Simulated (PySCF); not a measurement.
# C₃H₈FNSi: core binding energies at several levels of theory, part 2 of 4

PySCF 2.14.0. Atoms count from 0. Earlier steps stand in the parts before.

### 4 X-ray photoelectron lines: PBE0, X2C

Job settings and geometry (Å):

```
{"job": {"kind": "xps", "xc": "PBE0"}, "charge": 0, "multiplicity": 1}
C      2.369891    -0.554617    -0.384272
N      1.559589    -0.690224     0.573252
Si     0.526546     0.578852     1.187142
F      0.916712     0.779503     2.752219
C     -1.246290     0.032527     1.055032
C     -1.713272    -0.186537    -0.382526
H      2.537519     0.394756    -0.940414
H      2.980333    -1.409640    -0.731862
H      0.787702     1.884606     0.501793
H     -1.345533    -0.894521     1.645309
H     -1.871608     0.787522     1.562806
H     -1.116372    -0.965208    -0.882940
H     -1.627290     0.732269    -0.984936
H     -2.766378    -0.503982    -0.423042
```

Level: delta-SCF UKS PBE0, pcX-2 on the ionised atom, pcseg-1 elsewhere, spin-free X2C.

Log:

```text
ground state, core basis on atom 0 (C), 159 functions
  cycle   1  E = -563.43913829  |g| = 5.85e-01
  cycle   2  E = -563.34712379  |g| = 9.13e-01
  cycle   3  E = -563.50897103  |g| = 1.08e-01
  cycle   4  E = -563.51125121  |g| = 4.66e-02
  cycle   5  E = -563.51169188  |g| = 1.34e-02
  cycle   6  E = -563.51172629  |g| = 2.75e-03
  cycle   7  E = -563.51172760  |g| = 4.65e-04
  E(ground) = -563.51207827 Eh
hole in C 1s of atom 0
  cycle   1  E = -552.22145538  |g| = 1.50e+00
  cycle   2  E = -550.66854326  |g| = 2.01e+00
  cycle   3  E = -552.53018673  |g| = 6.67e-01
  cycle   4  E = -552.72236919  |g| = 3.54e-01
  cycle   5  E = -552.76700263  |g| = 1.65e-01
  cycle   6  E = -552.77794075  |g| = 3.94e-02
  cycle   7  E = -552.77873355  |g| = 1.29e-02
  cycle   8  E = -552.77887550  |g| = 6.10e-03
  cycle   9  E = -552.77892872  |g| = 3.87e-03
  cycle  10  E = -552.77896924  |g| = 2.49e-03
  cycle  11  E = -552.77899221  |g| = 1.06e-03
  cycle  12  E = -552.77899509  |g| = 3.12e-04
  E(ion) = -552.77936399 Eh   <S^2> = 0.7990   hole on atom = 1.000   binding energy = 292.052 eV
ground state, core basis on atom 1 (N), 159 functions
  cycle   1  E = -563.52379435  |g| = 7.53e-02
  cycle   2  E = -563.52340262  |g| = 5.04e-02
  cycle   3  E = -563.52347434  |g| = 4.72e-02
  cycle   4  E = -563.52395589  |g| = 1.27e-03
  cycle   5  E = -563.52395539  |g| = 2.47e-04
  E(ground) = -563.52433489 Eh
hole in N 1s of atom 1
  cycle   1  E = -547.96386464  |g| = 1.87e+00
  cycle   2  E = -546.94556699  |g| = 2.16e+00
  cycle   3  E = -548.56373362  |g| = 4.53e-01
  cycle   4  E = -548.64225765  |g| = 2.43e-01
  cycle   5  E = -548.66941248  |g| = 7.31e-02
  cycle   6  E = -548.67168100  |g| = 1.20e-02
  cycle   7  E = -548.67179104  |g| = 7.32e-03
  cycle   8  E = -548.67184808  |g| = 3.44e-03
  cycle   9  E = -548.67187330  |g| = 2.39e-03
  cycle  10  E = -548.67188007  |g| = 6.97e-04
  cycle  11  E = -548.67188125  |g| = 1.93e-04
  E(ion) = -548.67225646 Eh   <S^2> = 0.7731   hole on atom = 1.000   binding energy = 404.146 eV
ground state, core basis on atom 2 (Si), 170 functions
  cycle   1  E = -563.58937592  |g| = 2.13e-01
  cycle   2  E = -563.58935079  |g| = 5.38e-02
  cycle   3  E = -563.58910102  |g| = 5.97e-02
  cycle   4  E = -563.58979669  |g| = 1.54e-02
  cycle   5  E = -563.58984777  |g| = 2.12e-03
  cycle   6  E = -563.58984905  |g| = 3.03e-04
  E(ground) = -563.58972804 Eh
hole in Si 1s of atom 2
  cycle   1  E = -494.70042656  |g| = 4.39e+00
  cycle   2  E = -495.00723571  |g| = 1.97e+00
  cycle   3  E = -495.50372256  |g| = 7.42e-01
  cycle   4  E = -495.73737635  |g| = 2.82e-01
  cycle   5  E = -495.76433634  |g| = 1.04e-01
  cycle   6  E = -495.76843639  |g| = 2.49e-02
  cycle   7  E = -495.76869549  |g| = 8.76e-03
  cycle   8  E = -495.76872667  |g| = 3.29e-03
  cycle   9  E = -495.76873151  |g| = 3.38e-04
  E(ion) = -495.76860863 Eh   <S^2> = 0.7517   hole on atom = 1.000   binding energy = 1845.507 eV
hole in Si 2p of atom 2
  cycle   1  E = -559.31427915  |g| = 1.23e+00
  cycle   2  E = -559.27726765  |g| = 1.02e+00
  cycle   3  E = -559.59695075  |g| = 2.90e-01
  cycle   4  E = -559.63345218  |g| = 8.13e-02
  cycle   5  E = -559.63520948  |g| = 3.82e-02
  cycle   6  E = -559.63577253  |g| = 1.05e-02
  cycle   7  E = -559.63582508  |g| = 2.61e-03
  cycle   8  E = -559.63582831  |g| = 8.48e-04
  cycle   9  E = -559.63582867  |g| = 2.00e-04
  E(ion) = -559.63570755 Eh   <S^2> = 0.7522   hole on atom = 1.002   binding energy = 107.594 eV
  2p3/2 = 107.336 eV   2p1/2 = 107.956 eV
ground state, core basis on atom 3 (F), 159 functions
  cycle   1  E = -563.56236883  |g| = 1.12e-01
  cycle   2  E = -563.56222562  |g| = 5.02e-02
  cycle   3  E = -563.56227183  |g| = 4.79e-02
  cycle   4  E = -563.56258894  |g| = 3.03e-03
  cycle   5  E = -563.56259154  |g| = 1.10e-03
  cycle   6  E = -563.56259130  |g| = 1.87e-04
  E(ground) = -563.56217686 Eh
hole in F 1s of atom 3
  cycle   1  E = -537.26015660  |g| = 2.60e+00
  cycle   2  E = -537.42117307  |g| = 1.97e+00
  cycle   3  E = -538.15253379  |g| = 2.25e-01
  cycle   4  E = -538.16042500  |g| = 1.12e-01
  cycle   5  E = -538.16685930  |g| = 2.19e-02
  cycle   6  E = -538.16700101  |g| = 1.26e-02
  cycle   7  E = -538.16707386  |g| = 1.12e-03
  cycle   8  E = -538.16707508  |g| = 5.22e-04
  cycle   9  E = -538.16707403  |g| = 2.00e-04
  E(ion) = -538.16630046 Eh   <S^2> = 0.7550   hole on atom = 1.000   binding energy = 691.057 eV
ground state, core basis on atom 4 (C), 159 functions
  cycle   1  E = -563.50945179  |g| = 1.02e-01
  cycle   2  E = -563.50805645  |g| = 1.26e-01
  cycle   3  E = -563.51056644  |g| = 1.45e-02
  cycle   4  E = -563.51059797  |g| = 4.10e-03
  cycle   5  E = -563.51060186  |g| = 8.09e-04
  cycle   6  E = -563.51060161  |g| = 1.44e-04
  E(ground) = -563.51094543 Eh
hole in C 1s of atom 4
  cycle   1  E = -552.29071441  |g| = 1.52e+00
  cycle   2  E = -551.89892037  |g| = 1.63e+00
  cycle   3  E = -552.82591677  |g| = 2.62e-01
  cycle   4  E = -552.85043658  |g| = 1.01e-01
  cycle   5  E = -552.85380251  |g| = 3.12e-02
  cycle   6  E = -552.85413473  |g| = 8.71e-03
  cycle   7  E = -552.85416900  |g| = 3.37e-03
  cycle   8  E = -552.85417529  |g| = 1.73e-03
  cycle   9  E = -552.85417655  |g| = 6.42e-04
  cycle  10  E = -552.85417871  |g| = 1.36e-04
  E(ion) = -552.85457185 Eh   <S^2> = 0.7630   hole on atom = 1.000   binding energy = 289.975 eV
ground state, core basis on atom 5 (C), 159 functions
  cycle   1  E = -563.50892062  |g| = 5.86e-02
  cycle   2  E = -563.50890892  |g| = 1.66e-02
  cycle   3  E = -563.50891215  |g| = 1.61e-02
  cycle   4  E = -563.50897157  |g| = 1.93e-03
  cycle   5  E = -563.50897317  |g| = 2.64e-04
  E(ground) = -563.50939043 Eh
hole in C 1s of atom 5
  cycle   1  E = -552.28453113  |g| = 1.51e+00
  cycle   2  E = -551.99104146  |g| = 1.54e+00
  cycle   3  E = -552.81088277  |g| = 2.38e-01
  cycle   4  E = -552.83251284  |g| = 5.55e-02
  cycle   5  E = -552.83339880  |g| = 2.66e-02
  cycle   6  E = -552.83364197  |g| = 4.78e-03
  cycle   7  E = -552.83365346  |g| = 3.13e-03
  cycle   8  E = -552.83365915  |g| = 1.48e-03
  cycle   9  E = -552.83366049  |g| = 7.10e-04
  cycle  10  E = -552.83366143  |g| = 1.41e-04
  E(ion) = -552.83406224 Eh   <S^2> = 0.7630   hole on atom = 1.000   binding energy = 290.490 eV
```

It took 32 s on 1 thread of AMD EPYC 9R45, shared host; peak memory 0.67 GiB.

Binding energies by hole, beside the orbital energy of the ground state; the difference holds orbital relaxation and, for a density functional, its self-interaction error:

| hole | stands for | environment | ΔSCF (eV; 2p as the shell's mean) | −ε (eV) | ⟨S²⟩ |
| --- | --- | --- | --- | --- | --- |
| C1s on C0 | C0 | C=N carbon | 292.05 | 280.2 | 0.799 |
| N1s on N1 | N1 | imine nitrogen | 404.15 | 391.5 | 0.773 |
| Si1s on Si2 | Si2 | silicon bonded to C, F, N, H | 1845.51 | 1807.5 | 0.752 |
| Si2p on Si2 | Si2 | silicon bonded to C, F, N, H | 107.54 | 100.3 | 0.752 |
| F1s on F3 | F3 | fluorine bonded to Si | 691.06 | 673.9 | 0.755 |
| C1s on C4 | C4 | sp3 CH2 bonded to Si | 289.97 | 278.3 | 0.763 |
| C1s on C5 | C5 | methyl carbon | 290.49 | 278.5 | 0.763 |

With the spin-orbit splitting: Si2 2p3/2 107.34, 2p1/2 107.96 eV. The table gives each 2p level as the mean over the whole 2p shell (two parts 2p3/2, one part 2p1/2), which differs a little from the single hole in the log.

### 5 X-ray photoelectron lines: PBE, X2C

Settings changed since step 4:

```diff
@@ -1,2 +1,2 @@
-{"job": {"kind": "xps", "xc": "PBE0"}, "charge": 0, "multiplicity": 1}
+{"job": {"kind": "xps", "xc": "PBE"}, "charge": 0, "multiplicity": 1}
 C      2.369891    -0.554617    -0.384272
```

Level: delta-SCF UKS PBE, pcX-2 on the ionised atom, pcseg-1 elsewhere, spin-free X2C.

Log:

```text
ground state, core basis on atom 0 (C), 159 functions
  cycle   1  E = -563.35742690  |g| = 6.99e-01
  cycle   2  E = -563.03499007  |g| = 1.41e+00
  cycle   3  E = -563.45273517  |g| = 2.58e-01
  cycle   4  E = -563.46800390  |g| = 7.05e-02
  cycle   5  E = -563.46887158  |g| = 3.62e-02
  cycle   6  E = -563.46911779  |g| = 5.85e-03
  cycle   7  E = -563.46912571  |g| = 1.44e-03
  cycle   8  E = -563.46912652  |g| = 4.41e-04
  E(ground) = -563.46959368 Eh
hole in C 1s of atom 0
  cycle   1  E = -552.19640055  |g| = 1.51e+00
  cycle   2  E = -550.03447560  |g| = 2.35e+00
  cycle   3  E = -552.41353650  |g| = 7.86e-01
  cycle   4  E = -552.58577930  |g| = 6.30e-01
  cycle   5  E = -552.73131885  |g| = 2.33e-01
  cycle   6  E = -552.75335022  |g| = 7.92e-02
  cycle   7  E = -552.75637379  |g| = 1.95e-02
  cycle   8  E = -552.75653955  |g| = 1.23e-02
  cycle   9  E = -552.75662760  |g| = 3.37e-03
  cycle  10  E = -552.75663452  |g| = 1.03e-03
  cycle  11  E = -552.75663608  |g| = 6.44e-04
  cycle  12  E = -552.75663710  |g| = 2.77e-04
  E(ion) = -552.75711934 Eh   <S^2> = 0.7850   hole on atom = 1.000   binding energy = 291.501 eV
ground state, core basis on atom 1 (N), 159 functions
  cycle   1  E = -563.48057691  |g| = 9.40e-02
  cycle   2  E = -563.47883258  |g| = 9.39e-02
  cycle   3  E = -563.47892881  |g| = 9.17e-02
  cycle   4  E = -563.48081908  |g| = 3.02e-03
  cycle   5  E = -563.48082131  |g| = 9.13e-04
  cycle   6  E = -563.48082179  |g| = 3.53e-04
  E(ground) = -563.48133700 Eh
hole in N 1s of atom 1
  cycle   1  E = -547.93285392  |g| = 1.88e+00
  cycle   2  E = -545.47316217  |g| = 2.63e+00
  cycle   3  E = -548.26574332  |g| = 8.01e-01
  cycle   4  E = -548.53414837  |g| = 5.00e-01
  cycle   5  E = -548.62383902  |g| = 1.96e-01
  cycle   6  E = -548.63893737  |g| = 5.72e-02
  cycle   7  E = -548.64064987  |g| = 1.44e-02
  cycle   8  E = -548.64074473  |g| = 6.47e-03
  cycle   9  E = -548.64076473  |g| = 2.39e-03
  cycle  10  E = -548.64076783  |g| = 5.81e-04
  cycle  11  E = -548.64076823  |g| = 2.63e-04
  E(ion) = -548.64127088 Eh   <S^2> = 0.7663   hole on atom = 1.000   binding energy = 403.819 eV
ground state, core basis on atom 2 (Si), 170 functions
  cycle   1  E = -563.54669812  |g| = 2.72e-01
  cycle   2  E = -563.54630477  |g| = 7.77e-02
  cycle   3  E = -563.54481602  |g| = 1.08e-01
  cycle   4  E = -563.54692628  |g| = 4.04e-02
  cycle   5  E = -563.54729230  |g| = 7.29e-03
  cycle   6  E = -563.54730472  |g| = 1.19e-03
  cycle   7  E = -563.54730514  |g| = 3.63e-04
  E(ground) = -563.54716318 Eh
hole in Si 1s of atom 2
  cycle   1  E = -494.69373885  |g| = 4.42e+00
  cycle   2  E = -494.17419569  |g| = 2.57e+00
  cycle   3  E = -494.91513473  |g| = 1.23e+00
  cycle   4  E = -495.64393009  |g| = 5.44e-01
  cycle   5  E = -495.71308018  |g| = 3.68e-01
  cycle   6  E = -495.76721645  |g| = 1.04e-01
  cycle   7  E = -495.77178022  |g| = 4.07e-02
  cycle   8  E = -495.77238643  |g| = 1.76e-02
  cycle   9  E = -495.77252862  |g| = 2.57e-03
  cycle  10  E = -495.77253129  |g| = 1.13e-03
  cycle  11  E = -495.77253180  |g| = 2.08e-04
  E(ion) = -495.77239080 Eh   <S^2> = 0.7513   hole on atom = 1.000   binding energy = 1844.245 eV
hole in Si 2p of atom 2
  cycle   1  E = -559.28293726  |g| = 1.24e+00
  cycle   2  E = -558.78644111  |g| = 1.47e+00
  cycle   3  E = -559.49445102  |g| = 4.66e-01
  cycle   4  E = -559.59830262  |g| = 1.58e-01
  cycle   5  E = -559.60454195  |g| = 9.47e-02
  cycle   6  E = -559.60780733  |g| = 3.64e-02
  cycle   7  E = -559.60842672  |g| = 9.96e-03
  cycle   8  E = -559.60846797  |g| = 2.09e-03
  cycle   9  E = -559.60847026  |g| = 7.25e-04
  cycle  10  E = -559.60847104  |g| = 2.76e-04
  E(ion) = -559.60833196 Eh   <S^2> = 0.7515   hole on atom = 1.002   binding energy = 107.181 eV
  2p3/2 = 106.911 eV   2p1/2 = 107.540 eV
ground state, core basis on atom 3 (F), 159 functions
  cycle   1  E = -563.51900948  |g| = 1.40e-01
  cycle   2  E = -563.51829810  |g| = 8.28e-02
  cycle   3  E = -563.51809666  |g| = 9.30e-02
  cycle   4  E = -563.51935217  |g| = 8.07e-03
  cycle   5  E = -563.51936911  |g| = 2.05e-03
  cycle   6  E = -563.51937144  |g| = 8.65e-04
  cycle   7  E = -563.51937157  |g| = 2.16e-04
  E(ground) = -563.51880074 Eh
hole in F 1s of atom 3
  cycle   1  E = -537.22083157  |g| = 2.62e+00
  cycle   2  E = -536.94913358  |g| = 2.35e+00
  cycle   3  E = -538.06430879  |g| = 4.08e-01
  cycle   4  E = -538.06103806  |g| = 3.57e-01
  cycle   5  E = -538.12890837  |g| = 9.18e-02
  cycle   6  E = -538.13195175  |g| = 3.95e-02
  cycle   7  E = -538.13268642  |g| = 4.89e-03
  cycle   8  E = -538.13269921  |g| = 1.39e-03
  cycle   9  E = -538.13270028  |g| = 5.89e-04
  cycle  10  E = -538.13270158  |g| = 6.02e-05
  E(ion) = -538.13167068 Eh   <S^2> = 0.7540   hole on atom = 1.000   binding energy = 690.819 eV
ground state, core basis on atom 4 (C), 159 functions
  cycle   1  E = -563.46662280  |g| = 1.09e-01
  cycle   2  E = -563.46325711  |g| = 1.64e-01
  cycle   3  E = -563.46756757  |g| = 2.95e-02
  cycle   4  E = -563.46768770  |g| = 1.13e-02
  cycle   5  E = -563.46771691  |g| = 2.16e-03
  cycle   6  E = -563.46771782  |g| = 6.07e-04
  cycle   7  E = -563.46771856  |g| = 4.63e-05
  E(ground) = -563.46816607 Eh
hole in C 1s of atom 4
  cycle   1  E = -552.25920274  |g| = 1.53e+00
  cycle   2  E = -550.79477003  |g| = 2.25e+00
  cycle   3  E = -552.73493240  |g| = 4.29e-01
  cycle   4  E = -552.75983218  |g| = 3.77e-01
  cycle   5  E = -552.81448358  |g| = 1.46e-01
  cycle   6  E = -552.82315899  |g| = 5.57e-02
  cycle   7  E = -552.82462764  |g| = 1.00e-02
  cycle   8  E = -552.82465316  |g| = 5.98e-03
  cycle   9  E = -552.82466818  |g| = 1.18e-03
  cycle  10  E = -552.82466800  |g| = 4.12e-04
  E(ion) = -552.82519443 Eh   <S^2> = 0.7605   hole on atom = 1.000   binding energy = 289.610 eV
ground state, core basis on atom 5 (C), 159 functions
  cycle   1  E = -563.46634042  |g| = 7.28e-02
  cycle   2  E = -563.46625788  |g| = 2.49e-02
  cycle   3  E = -563.46615570  |g| = 3.28e-02
  cycle   4  E = -563.46638778  |g| = 6.81e-03
  cycle   5  E = -563.46639782  |g| = 1.04e-03
  cycle   6  E = -563.46639665  |g| = 4.10e-04
  E(ground) = -563.46695089 Eh
hole in C 1s of atom 5
  cycle   1  E = -552.25386918  |g| = 1.52e+00
  cycle   2  E = -549.74771978  |g| = 2.47e+00
  cycle   3  E = -552.55199811  |g| = 7.04e-01
  cycle   4  E = -552.60425958  |g| = 6.41e-01
  cycle   5  E = -552.77882177  |g| = 2.25e-01
  cycle   6  E = -552.80216230  |g| = 6.91e-02
  cycle   7  E = -552.80454392  |g| = 1.59e-02
  cycle   8  E = -552.80464681  |g| = 7.35e-03
  cycle   9  E = -552.80466659  |g| = 2.37e-03
  cycle  10  E = -552.80466877  |g| = 6.64e-04
  cycle  11  E = -552.80466861  |g| = 2.77e-04
  E(ion) = -552.80520078 Eh   <S^2> = 0.7605   hole on atom = 1.000   binding energy = 290.121 eV
```

Wall time 17 s (1 thread of AMD EPYC 9R45, shared host); peak memory 0.68 GiB.

The holes in one table. −ε is the ground-state orbital energy:

| hole | stands for | environment | ΔSCF (eV; 2p as the shell's mean) | −ε (eV) | ⟨S²⟩ |
| --- | --- | --- | --- | --- | --- |
| C1s on C0 | C0 | C=N carbon | 291.50 | 270.9 | 0.785 |
| N1s on N1 | N1 | imine nitrogen | 403.82 | 380.7 | 0.766 |
| Si1s on Si2 | Si2 | silicon bonded to C, F, N, H | 1844.25 | 1784.3 | 0.751 |
| Si2p on Si2 | Si2 | silicon bonded to C, F, N, H | 107.12 | 94.7 | 0.752 |
| F1s on F3 | F3 | fluorine bonded to Si | 690.82 | 660.0 | 0.754 |
| C1s on C4 | C4 | sp3 CH2 bonded to Si | 289.61 | 269.1 | 0.761 |
| C1s on C5 | C5 | methyl carbon | 290.12 | 269.2 | 0.761 |

With the spin-orbit splitting: Si2 2p3/2 106.91, 2p1/2 107.54 eV. The table gives each 2p level as the mean over the whole 2p shell (two parts 2p3/2, one part 2p1/2), which differs a little from the single hole in the log.

[end of part 2 of 4]
